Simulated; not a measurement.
# SnGe3Te4: from a guess to a relaxed structure, part 3 of 3

Aim: relax a trial structure of SnGe3Te4 and see where it ends.

DFT PBE, scalar-relativistic, plane waves, PAW. The steps go on from the part before.

### Step 4. Changing settings: ecutrho_ratio 6, preconditioner kerker, spin_polarized true

Input file input.yaml:

```yaml
crystal:
  lattice:
    - [6.1271187806, 0.0, 0.0]
    - [0.0, 6.1271187806, 0.0]
    - [0.0, 0.0, 6.1271187806]
  atoms:
    - { symbol: Sn, position: [0.5, 0.5, 0.5] }
    - { symbol: Ge, position: [0.0, 0.0, 0.5] }
    - { symbol: Ge, position: [0.5, 0.0, 0.0] }
    - { symbol: Ge, position: [0.0, 0.5, 0.0] }
    - { symbol: Te, position: [0.5, 0.5, 0.0] }
    - { symbol: Te, position: [0.0, 0.5, 0.5] }
    - { symbol: Te, position: [0.5, 0.0, 0.5] }
    - { symbol: Te, position: [0.0, 0.0, 0.0] }
basis:
  ecutwfc: 420
  ecutrho_ratio: 6
kpoints:
  mp_grid: { grid: [6, 6, 6] }
hamiltonian:
  xc: pbe
scf:
  occupations: { method: gaussian, width: 0.1 }
  mixing: { preconditioner: kerker }
output:
  forces: true
  eigenvalues: true
  stress: true
magnetization:
  spin_polarized: true
```

Command:

```console
$ dft run input.yaml --threads 1 --pin off --max-ram 2560MiB --backend cpu --events-out ev --progress --plain --runs-dir out
```

The program printed (excerpt; [...] marks lines left out):

```text
Warning: RAYON_NUM_THREADS=1 ignored (pool sized by the plan → 1); use --threads N
[...]
Pseudopotentials: kind: paw
Pseudopotential: Sn, paw, valence charge 14, recommended cutoff 420 eV (normal), Sn.paw
Pseudopotential: Ge, paw, valence charge 14, recommended cutoff 420 eV (normal), Ge.paw
Pseudopotential: Te, paw, valence charge 16, recommended cutoff 420 eV (normal), Te.paw
Functional definition: PBE
[...]
Crystal: 8 atoms, lattice volume = 230.022 Å³
[...]
  atom   5  Te     0.00000000     0.00000000     0.00000000
  atom   6  Te    -0.00000000    -0.00000000    -0.00000000
  atom   7  Te     0.00000000     0.00000000     0.00000000
  atom   8  Te     0.00000000     0.00000000     0.00000000
[...]
--- Stress (GPa, compression-positive) ---
       -0.031367       0.000000       0.000000
       -0.000000      -0.031367       0.000000
       -0.000000       0.000000      -0.031367
  P = ⅓ Tr σ = -0.0314 GPa (-0.314 kbar)
--- Band table (eV; the first three rows and the last of 40) ---
[...]
```

It took 77 s on 1 thread of Intel Xeon at 2.50GHz (Skylake/Cascade Lake), shared host; peak memory 0.91 GiB.

```
    run     ending  energy change  pressure (GPa)  gap (eV)  force (eV/Å)  cycles     time
 step 3  converged              0             0.0      0.00          0.00       -  4.3 min
variant  converged   0.0 meV/atom             0.0      0.00          0.00      10     77 s
```


### Step 5. Outcome

This closing draws on all 3 parts. Changes of volume or cell count from the first structure of part 1.

| quantity | value |
| --- | --- |
| symmetry at the end (tolerance 0.05 Å) | space group Pm-3m (No. 221) |
| conventional cell | a = 6.127 Å, b = 6.127 Å, c = 6.127 Å, α = 90.00°, β = 90.00°, γ = 90.00° |
| volume | 28.75 Å³/atom |
| energy over the elements, grey Sn | -0.10 eV/atom |
| gap on the mesh | none (metal) |

In words: The space group Pm-3m (No. 221) is kept, and the volume per atom grows by 2.6 % from the first guess. It lies below the elements, which doesn't yet make it stable: competing phases were not computed in this session. No finished test with a distortion of lower symmetry is shown, so the end may be a saddle point. Spin-orbit coupling is left out for Te.
